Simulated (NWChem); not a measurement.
|  | SMILES | formula | geometry optimised at |
|---|---|---|---|
| A | C1OCOCO1 | C3H6O3 | PBE0/def2-SVP |
| B | B | BH3 | PBE0/def2-SVP |
| C | C[SiH2]C | C2H8Si | PBE0/def2-SVP |
| D | FC(F)(F)Br | CBrF3 | PBE0/def2-SVP |

**Question.** Rank by dipole moment, lowest first, as NWChem gives it at B3LYP/aug-cc-pVTZ. Flexible species stand in one conformer each, which need not be the lowest.

**Answer.** B (0.00 D), D (0.41 D), C (0.76 D), A (1.88 D)
